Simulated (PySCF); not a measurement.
# CH₂B₂Br₂F₂: core binding energies at several levels of theory, part 2 of 2

PySCF 2.14.0. Atoms count from 0. The steps go on from the part before.

### Step 7. X-ray photoelectron lines: HF, X2C

The job: settings as JSON, then the geometry in Å.

```
{"job": {"kind": "xps", "xc": "HF"}, "charge": 0, "multiplicity": 1}
F      0.883905     1.680464    -1.180240
B      1.046653     0.585355    -0.468699
Br     2.631167     0.467114     0.602076
C     -0.042092    -0.534320    -0.471156
B     -0.998653    -0.268252     0.735123
F     -0.717622    -0.739999     1.932023
Br    -2.581922     0.797220     0.561521
H     -0.594487    -0.489518    -1.420706
H      0.433277    -1.515667    -0.323398
```

Level: delta-SCF UKS HF, pcX-2 on the ionised atom, pcseg-1 elsewhere, spin-free X2C.

What it wrote:

```text
ground state, core basis on atom 0 (F), 165 functions
  cycle   1  E = -5481.31956825  |g| = 7.37e-01
  cycle   2  E = -5481.42554862  |g| = 4.42e-01
  cycle   3  E = -5481.46277194  |g| = 6.26e-02
  cycle   4  E = -5481.46427701  |g| = 1.86e-02
  cycle   5  E = -5481.46440627  |g| = 4.54e-03
  cycle   6  E = -5481.46441739  |g| = 1.17e-03
  cycle   7  E = -5481.46441838  |g| = 3.28e-04
  E(ground) = -5481.46441838 Eh
hole in F 1s of atom 0
  cycle   1  E = -5455.10707147  |g| = 2.56e+00
  cycle   2  E = -5455.77751348  |g| = 1.15e+00
  cycle   3  E = -5455.99333184  |g| = 7.99e-02
  cycle   4  E = -5455.99495090  |g| = 1.71e-02
  cycle   5  E = -5455.99512427  |g| = 8.03e-03
  cycle   6  E = -5455.99516581  |g| = 2.54e-03
  cycle   7  E = -5455.99517017  |g| = 6.46e-04
  cycle   8  E = -5455.99517048  |g| = 2.60e-04
  E(ion) = -5455.99517048 Eh   <S^2> = 0.7604   hole on atom = 1.000   binding energy = 693.054 eV
ground state, core basis on atom 1 (B), 165 functions
  cycle   1  E = -5481.41074269  |g| = 6.39e-02
  cycle   2  E = -5481.41115930  |g| = 3.92e-02
  cycle   3  E = -5481.41138775  |g| = 2.70e-03
  cycle   4  E = -5481.41138998  |g| = 5.32e-04
  cycle   5  E = -5481.41139011  |g| = 2.02e-04
  E(ground) = -5481.41139011 Eh
hole in B 1s of atom 1
  cycle   1  E = -5473.66873281  |g| = 1.16e+00
  cycle   2  E = -5473.83216254  |g| = 7.09e-01
  cycle   3  E = -5474.04735283  |g| = 1.84e-01
  cycle   4  E = -5474.06444851  |g| = 2.83e-02
  cycle   5  E = -5474.06544683  |g| = 1.61e-02
  cycle   6  E = -5474.06588481  |g| = 9.40e-03
  cycle   7  E = -5474.06609510  |g| = 4.55e-03
  cycle   8  E = -5474.06616202  |g| = 2.13e-03
  cycle   9  E = -5474.06617882  |g| = 1.04e-03
  cycle  10  E = -5474.06618294  |g| = 5.08e-04
  cycle  11  E = -5474.06618405  |g| = 2.55e-04
  E(ion) = -5474.06618405 Eh   <S^2> = 0.7912   hole on atom = 1.000   binding energy = 199.873 eV
ground state, core basis on atom 3 (C), 165 functions
  cycle   1  E = -5481.40866504  |g| = 2.62e-02
  cycle   2  E = -5481.40872839  |g| = 6.00e-03
  cycle   3  E = -5481.40873369  |g| = 3.23e-03
  cycle   4  E = -5481.40873553  |g| = 3.74e-04
  E(ground) = -5481.40873553 Eh
hole in C 1s of atom 3
  cycle   1  E = -5470.16558941  |g| = 1.50e+00
  cycle   2  E = -5470.52633141  |g| = 7.48e-01
  cycle   3  E = -5470.71321581  |g| = 1.09e-01
  cycle   4  E = -5470.71788026  |g| = 2.86e-02
  cycle   5  E = -5470.71835617  |g| = 1.45e-02
  cycle   6  E = -5470.71867667  |g| = 7.21e-03
  cycle   7  E = -5470.71878963  |g| = 2.28e-03
  cycle   8  E = -5470.71879866  |g| = 7.53e-04
  cycle   9  E = -5470.71879956  |g| = 2.54e-04
  E(ion) = -5470.71879956 Eh   <S^2> = 0.7782   hole on atom = 1.000   binding energy = 290.888 eV
```

Run time: 33 s. Hardware: 1 thread of Arm Neoverse V2, shared host; peak memory 0.68 GiB.

The holes in one table. −ε is the ground-state orbital energy:

| hole | stands for | environment | ΔSCF (eV) | −ε (eV) | ⟨S²⟩ |
| --- | --- | --- | --- | --- | --- |
| F1s on F0 | F0, F5 | fluorine bonded to B | 693.05 | 717.2 | 0.760 |
| B1s on B1 | B1, B4 | boron bonded to C, Br, F | 199.87 | 210.7 | 0.791 |
| C1s on C3 | C3 | sp3 CH2 bonded to 2 B | 290.89 | 305.9 | 0.778 |

Each hole run stands for the others of its class of like atoms.

### Step 8. Core-electron binding energies: SCAN, X2C

Settings changed since step 7:

```diff
@@ -1,2 +1,2 @@
-{"job": {"kind": "xps", "xc": "HF"}, "charge": 0, "multiplicity": 1}
+{"job": {"kind": "xps", "basis": "pcX-1"}, "charge": 0, "multiplicity": 1}
 F      0.883905     1.680464    -1.180240
```

With the program's defaults for keys left out, this is: delta-SCF UKS SCAN, pcX-1 on the ionised atom, pcseg-1 elsewhere, spin-free X2C.

What it wrote:

```text
ground state, core basis on atom 0 (F), 144 functions
  cycle   1  E = -5486.13887934  |g| = 7.43e-01
  cycle   2  E = -5485.97500227  |g| = 1.27e+00
  cycle   3  E = -5486.23056338  |g| = 1.79e-01
  cycle   4  E = -5486.23750093  |g| = 2.69e-02
  cycle   5  E = -5486.23764337  |g| = 9.36e-03
  cycle   6  E = -5486.23766969  |g| = 2.67e-03
  cycle   7  E = -5486.23766573  |g| = 1.18e-03
  cycle   8  E = -5486.23766702  |g| = 3.22e-04
  E(ground) = -5486.52713898 Eh
hole in F 1s of atom 0
  cycle   1  E = -5459.85105708  |g| = 2.57e+00
  cycle   2  E = -5459.53863977  |g| = 2.19e+00
  cycle   3  E = -5460.55576536  |g| = 5.27e-01
  cycle   4  E = -5460.58065105  |g| = 4.89e-01
  cycle   5  E = -5460.73017351  |g| = 5.35e-02
  cycle   6  E = -5460.73081868  |g| = 4.38e-02
  cycle   7  E = -5460.73178665  |g| = 8.44e-03
  cycle   8  E = -5460.73181727  |g| = 3.53e-03
  cycle   9  E = -5460.73182385  |g| = 9.12e-04
  cycle  10  E = -5460.73182781  |g| = 5.46e-04
  cycle  11  E = -5460.73182669  |g| = 1.95e-04
  E(ion) = -5461.02649655 Eh   <S^2> = 0.7562   hole on atom = 1.000   binding energy = 693.908 eV
ground state, core basis on atom 1 (B), 144 functions
  cycle   1  E = -5486.23831504  |g| = 2.96e-02
  cycle   2  E = -5486.23817073  |g| = 3.71e-02
  cycle   3  E = -5486.23839145  |g| = 9.06e-03
  cycle   4  E = -5486.23840291  |g| = 2.57e-03
  cycle   5  E = -5486.23839806  |g| = 3.64e-04
  E(ground) = -5486.52583473 Eh
hole in B 1s of atom 1
  cycle   1  E = -5478.51368450  |g| = 1.17e+00
  cycle   2  E = -5475.90398831  |g| = 2.23e+00
  cycle   3  E = -5478.75964218  |g| = 4.85e-01
  cycle   4  E = -5478.88721549  |g| = 2.61e-01
  cycle   5  E = -5478.90916380  |g| = 1.74e-01
  cycle   6  E = -5478.92398950  |g| = 3.27e-02
  cycle   7  E = -5478.92431382  |g| = 2.56e-02
  cycle   8  E = -5478.92472919  |g| = 7.75e-03
  cycle   9  E = -5478.92478127  |g| = 4.95e-03
  cycle  10  E = -5478.92480640  |g| = 2.75e-03
  cycle  11  E = -5478.92481938  |g| = 1.51e-03
  cycle  12  E = -5478.92482056  |g| = 9.11e-04
  cycle  13  E = -5478.92482127  |g| = 3.39e-04
  E(ion) = -5479.21099339 Eh   <S^2> = 0.8379   hole on atom = 1.000   binding energy = 199.047 eV
ground state, core basis on atom 3 (C), 144 functions
  cycle   1  E = -5486.23983977  |g| = 3.10e-02
  cycle   2  E = -5486.23971745  |g| = 3.59e-02
  cycle   3  E = -5486.24002663  |g| = 4.72e-03
  cycle   4  E = -5486.24002798  |g| = 4.26e-03
  cycle   5  E = -5486.24002499  |g| = 3.61e-04
  E(ground) = -5486.52677157 Eh
hole in C 1s of atom 3
  cycle   1  E = -5474.98831084  |g| = 1.51e+00
  cycle   2  E = -5474.18515474  |g| = 1.85e+00
  cycle   3  E = -5475.43972514  |g| = 4.59e-01
  cycle   4  E = -5475.50339563  |g| = 3.06e-01
  cycle   5  E = -5475.55085925  |g| = 4.52e-02
  cycle   6  E = -5475.55154459  |g| = 1.70e-02
  cycle   7  E = -5475.55164302  |g| = 7.21e-03
  cycle   8  E = -5475.55167404  |g| = 1.43e-03
  cycle   9  E = -5475.55167309  |g| = 5.35e-04
  cycle  10  E = -5475.55167767  |g| = 2.62e-04
  E(ion) = -5475.83567364 Eh   <S^2> = 0.7652   hole on atom = 1.000   binding energy = 290.920 eV
```

It took 17 s on 1 thread of Arm Neoverse V2, shared host; peak memory 0.42 GiB.

Binding energies by hole, beside the orbital energy of the ground state; the difference holds orbital relaxation and, for a density functional, its self-interaction error:

| hole | stands for | environment | ΔSCF (eV) | −ε (eV) | ⟨S²⟩ |
| --- | --- | --- | --- | --- | --- |
| F1s on F0 | F0, F5 | fluorine bonded to B | 693.91 | 667.5 | 0.756 |
| B1s on B1 | B1, B4 | boron bonded to C, Br, F | 199.05 | 183.2 | 0.838 |
| C1s on C3 | C3 | sp3 CH2 bonded to 2 B | 290.92 | 273.8 | 0.765 |

Each hole run stands for the others of its class of like atoms.

### Step 9. X-ray photoelectron lines: SCAN, X2C

Settings changed since step 8:

```diff
@@ -1,2 +1,2 @@
-{"job": {"kind": "xps", "basis": "pcX-1"}, "charge": 0, "multiplicity": 1}
+{"job": {"kind": "xps", "basis": "def2-TZVP"}, "charge": 0, "multiplicity": 1}
 F      0.883905     1.680464    -1.180240
```

Method: delta-SCF UKS SCAN, def2-TZVP on the ionised atom, pcseg-1 elsewhere, spin-free X2C.

What it wrote:

```text
ground state, core basis on atom 0 (F), 151 functions
  cycle   1  E = -5486.19580179  |g| = 7.48e-01
  cycle   2  E = -5486.01495253  |g| = 1.32e+00
  cycle   3  E = -5486.29019927  |g| = 1.85e-01
  cycle   4  E = -5486.29765928  |g| = 2.63e-02
  cycle   5  E = -5486.29780846  |g| = 9.97e-03
  cycle   6  E = -5486.29783003  |g| = 3.36e-03
  cycle   7  E = -5486.29782815  |g| = 2.66e-03
  cycle   8  E = -5486.29782673  |g| = 2.53e-04
  E(ground) = -5486.58679289 Eh
hole in F 1s of atom 0
  cycle   1  E = -5459.90642159  |g| = 2.46e+00
  cycle   2  E = -5459.63433093  |g| = 1.96e+00
  cycle   3  E = -5460.57760857  |g| = 5.58e-01
  cycle   4  E = -5460.65035655  |g| = 4.45e-01
  cycle   5  E = -5460.77219104  |g| = 5.86e-02
  cycle   6  E = -5460.77313405  |g| = 4.25e-02
  cycle   7  E = -5460.77400135  |g| = 8.43e-03
  cycle   8  E = -5460.77403438  |g| = 3.54e-03
  cycle   9  E = -5460.77403745  |g| = 9.55e-04
  cycle  10  E = -5460.77404024  |g| = 5.36e-04
  cycle  11  E = -5460.77404268  |g| = 1.81e-04
  E(ion) = -5461.06880000 Eh   <S^2> = 0.7559   hole on atom = 1.000   binding energy = 694.380 eV
ground state, core basis on atom 1 (B), 151 functions
  cycle   1  E = -5486.25870019  |g| = 1.14e-01
  cycle   2  E = -5486.25392752  |g| = 2.05e-01
  cycle   3  E = -5486.26078289  |g| = 6.97e-03
  cycle   4  E = -5486.26078943  |g| = 3.59e-03
  cycle   5  E = -5486.26079662  |g| = 6.83e-04
  cycle   6  E = -5486.26080033  |g| = 2.61e-04
  E(ground) = -5486.54818774 Eh
hole in B 1s of atom 1
  cycle   1  E = -5478.53683172  |g| = 1.15e+00
  cycle   2  E = -5475.95771172  |g| = 2.10e+00
  cycle   3  E = -5478.73516140  |g| = 5.35e-01
  cycle   4  E = -5478.91088545  |g| = 2.14e-01
  cycle   5  E = -5478.91723678  |g| = 1.89e-01
  cycle   6  E = -5478.93592580  |g| = 3.20e-02
  cycle   7  E = -5478.93621433  |g| = 2.30e-02
  cycle   8  E = -5478.93652755  |g| = 6.16e-03
  cycle   9  E = -5478.93658467  |g| = 3.89e-03
  cycle  10  E = -5478.93661158  |g| = 3.03e-03
  cycle  11  E = -5478.93662649  |g| = 1.48e-03
  cycle  12  E = -5478.93662508  |g| = 7.26e-04
  cycle  13  E = -5478.93662783  |g| = 3.45e-04
  E(ion) = -5479.22362613 Eh   <S^2> = 0.8196   hole on atom = 1.000   binding energy = 199.311 eV
ground state, core basis on atom 3 (C), 151 functions
  cycle   1  E = -5486.25821088  |g| = 2.86e-02
  cycle   2  E = -5486.25794119  |g| = 4.67e-02
  cycle   3  E = -5486.25836141  |g| = 4.16e-03
  cycle   4  E = -5486.25835894  |g| = 2.32e-03
  cycle   5  E = -5486.25835845  |g| = 4.17e-04
  E(ground) = -5486.54545830 Eh
hole in C 1s of atom 3
  cycle   1  E = -5475.00564623  |g| = 1.47e+00
  cycle   2  E = -5474.20349980  |g| = 1.74e+00
  cycle   3  E = -5475.41827505  |g| = 4.99e-01
  cycle   4  E = -5475.51070209  |g| = 2.99e-01
  cycle   5  E = -5475.55549954  |g| = 4.35e-02
  cycle   6  E = -5475.55611247  |g| = 2.04e-02
  cycle   7  E = -5475.55625684  |g| = 7.16e-03
  cycle   8  E = -5475.55628690  |g| = 1.51e-03
  cycle   9  E = -5475.55628768  |g| = 5.91e-04
  cycle  10  E = -5475.55628725  |g| = 3.03e-04
  E(ion) = -5475.84033100 Eh   <S^2> = 0.7643   hole on atom = 1.000   binding energy = 291.301 eV
```

Run time: 20 s. Hardware: 1 thread of Arm Neoverse V2, shared host; peak memory 0.47 GiB.

The holes in one table. −ε is the ground-state orbital energy:

| hole | stands for | environment | ΔSCF (eV) | −ε (eV) | ⟨S²⟩ |
| --- | --- | --- | --- | --- | --- |
| F1s on F0 | F0, F5 | fluorine bonded to B | 694.38 | 667.8 | 0.756 |
| B1s on B1 | B1, B4 | boron bonded to C, Br, F | 199.31 | 183.2 | 0.820 |
| C1s on C3 | C3 | sp3 CH2 bonded to 2 B | 291.30 | 273.8 | 0.764 |

Each hole run stands for the others of its class of like atoms.

### Step 10. X-ray photoelectron lines: SCAN, non-relativistic

Settings changed since step 9:

```diff
@@ -1,2 +1,2 @@
-{"job": {"kind": "xps", "basis": "def2-TZVP"}, "charge": 0, "multiplicity": 1}
+{"job": {"kind": "xps", "x2c": false}, "charge": 0, "multiplicity": 1}
 F      0.883905     1.680464    -1.180240
```

Level: delta-SCF UKS SCAN, pcX-2 on the ionised atom, pcseg-1 elsewhere, non-relativistic.

What it wrote:

```text
ground state, core basis on atom 0 (F), 165 functions
  cycle   1  E = -5436.41083407  |g| = 7.34e-01
  cycle   2  E = -5436.22875329  |g| = 1.32e+00
  cycle   3  E = -5436.49858997  |g| = 1.74e-01
  cycle   4  E = -5436.50505703  |g| = 3.43e-02
  cycle   5  E = -5436.50529121  |g| = 9.90e-03
  cycle   6  E = -5436.50530925  |g| = 5.59e-03
  cycle   7  E = -5436.50531495  |g| = 2.24e-03
  cycle   8  E = -5436.50531058  |g| = 3.53e-04
  E(ground) = -5436.79052952 Eh
hole in F 1s of atom 0
  cycle   1  E = -5410.13933147  |g| = 2.58e+00
  cycle   2  E = -5409.83714522  |g| = 2.21e+00
  cycle   3  E = -5410.86130651  |g| = 5.24e-01
  cycle   4  E = -5410.87647738  |g| = 4.98e-01
  cycle   5  E = -5411.02962399  |g| = 5.36e-02
  cycle   6  E = -5411.03027784  |g| = 4.53e-02
  cycle   7  E = -5411.03132550  |g| = 8.90e-03
  cycle   8  E = -5411.03135869  |g| = 3.79e-03
  cycle   9  E = -5411.03136763  |g| = 9.85e-04
  cycle  10  E = -5411.03137091  |g| = 5.80e-04
  cycle  11  E = -5411.03137095  |g| = 1.99e-04
  E(ion) = -5411.32210556 Eh   <S^2> = 0.7565   hole on atom = 1.000   binding energy = 693.031 eV
ground state, core basis on atom 1 (B), 165 functions
  cycle   1  E = -5436.46263944  |g| = 1.23e-01
  cycle   2  E = -5436.45753458  |g| = 2.13e-01
  cycle   3  E = -5436.46487571  |g| = 8.81e-03
  cycle   4  E = -5436.46488568  |g| = 7.04e-03
  cycle   5  E = -5436.46490051  |g| = 8.41e-04
  cycle   6  E = -5436.46489470  |g| = 3.07e-04
  E(ground) = -5436.74863905 Eh
hole in B 1s of atom 1
  cycle   1  E = -5428.73996261  |g| = 1.17e+00
  cycle   2  E = -5426.05129811  |g| = 2.29e+00
  cycle   3  E = -5428.99930779  |g| = 4.72e-01
  cycle   4  E = -5429.11358627  |g| = 2.68e-01
  cycle   5  E = -5429.14014255  |g| = 1.63e-01
  cycle   6  E = -5429.15296257  |g| = 3.18e-02
  cycle   7  E = -5429.15322379  |g| = 2.57e-02
  cycle   8  E = -5429.15365838  |g| = 7.85e-03
  cycle   9  E = -5429.15371061  |g| = 4.85e-03
  cycle  10  E = -5429.15373658  |g| = 2.75e-03
  cycle  11  E = -5429.15374723  |g| = 1.42e-03
  cycle  12  E = -5429.15374747  |g| = 8.73e-04
  cycle  13  E = -5429.15374786  |g| = 3.68e-04
  E(ion) = -5429.43633151 Eh   <S^2> = 0.8379   hole on atom = 1.000   binding energy = 198.978 eV
ground state, core basis on atom 3 (C), 165 functions
  cycle   1  E = -5436.46471081  |g| = 4.23e-02
  cycle   2  E = -5436.46457307  |g| = 3.23e-02
  cycle   3  E = -5436.46470799  |g| = 2.00e-02
  cycle   4  E = -5436.46479669  |g| = 3.83e-03
  cycle   5  E = -5436.46479415  |g| = 5.21e-04
  cycle   6  E = -5436.46479884  |g| = 1.40e-04
  E(ground) = -5436.74742804 Eh
hole in C 1s of atom 3
  cycle   1  E = -5425.21396631  |g| = 1.51e+00
  cycle   2  E = -5424.38122661  |g| = 1.88e+00
  cycle   3  E = -5425.66889067  |g| = 4.56e-01
  cycle   4  E = -5425.72945878  |g| = 3.12e-01
  cycle   5  E = -5425.77932115  |g| = 4.80e-02
  cycle   6  E = -5425.78004876  |g| = 1.65e-02
  cycle   7  E = -5425.78009148  |g| = 1.14e-02
  cycle   8  E = -5425.78016138  |g| = 1.76e-03
  cycle   9  E = -5425.78015888  |g| = 6.40e-04
  cycle  10  E = -5425.78016234  |g| = 2.96e-04
  E(ion) = -5426.06023380 Eh   <S^2> = 0.7655   hole on atom = 1.000   binding energy = 290.813 eV
```

Run time: 20 s. Hardware: 1 thread of Arm Neoverse V2, shared host; peak memory 0.54 GiB.

The holes in one table. −ε is the ground-state orbital energy:

| hole | stands for | environment | ΔSCF (eV) | −ε (eV) | ⟨S²⟩ |
| --- | --- | --- | --- | --- | --- |
| F1s on F0 | F0, F5 | fluorine bonded to B | 693.03 | 667.1 | 0.756 |
| B1s on B1 | B1, B4 | boron bonded to C, Br, F | 198.98 | 183.3 | 0.838 |
| C1s on C3 | C3 | sp3 CH2 bonded to 2 B | 290.81 | 273.8 | 0.766 |

Each hole run stands for the others of its class of like atoms.

### Step 11. Results

This closing draws on all 2 parts.

| quantity | value |
| --- | --- |
| point group | C1 |
| rotational constants (main isotopes) | 2.48, 0.43, 0.39 GHz |
| F1s binding energies, SCAN/pcX-2 | F0 693.67 eV |
| B1s binding energies, SCAN/pcX-2 | B1 199.02 eV |
| C1s binding energies, SCAN/pcX-2 | C3 290.92 eV |
| F1s binding energies, B3LYP/pcX-2 | F0 693.33 eV |
| B1s binding energies, B3LYP/pcX-2 | B1 199.32 eV |
| C1s binding energies, B3LYP/pcX-2 | C3 290.91 eV |
| F1s binding energies, PBE0/pcX-2 | F0 692.76 eV |
| B1s binding energies, PBE0/pcX-2 | B1 198.76 eV |
| C1s binding energies, PBE0/pcX-2 | C3 290.47 eV |
| F1s binding energies, PBE/pcX-2 | F0 692.39 eV |
| B1s binding energies, PBE/pcX-2 | B1 197.94 eV |
| C1s binding energies, PBE/pcX-2 | C3 289.98 eV |
| F1s binding energies, HF/pcX-2 | F0 693.05 eV |
| B1s binding energies, HF/pcX-2 | B1 199.87 eV |
| C1s binding energies, HF/pcX-2 | C3 290.89 eV |
| F1s binding energies, SCAN/pcX-1 | F0 693.91 eV |
| B1s binding energies, SCAN/pcX-1 | B1 199.05 eV |
| C1s binding energies, SCAN/pcX-1 | C3 290.92 eV |
| F1s binding energies, SCAN/def2-TZVP | F0 694.38 eV |
| B1s binding energies, SCAN/def2-TZVP | B1 199.31 eV |
| C1s binding energies, SCAN/def2-TZVP | C3 291.30 eV |
| F1s binding energies, SCAN/pcX-2, non-relativistic | F0 693.03 eV |
| B1s binding energies, SCAN/pcX-2, non-relativistic | B1 198.98 eV |
| C1s binding energies, SCAN/pcX-2, non-relativistic | C3 290.81 eV |

In words: The start of the PBE0/def2-SVP relaxation was shaken at random by about 0.01 Å, so part of the energy gained, and of the first lengths quoted, undoes that. Relaxing lowered the energy by 0.156 eV in 18 steps; the close pair that moved most is B1–Br2, from 1.856 to 1.916 Å. No frequency check was run at this level, so the end point may be a saddle.
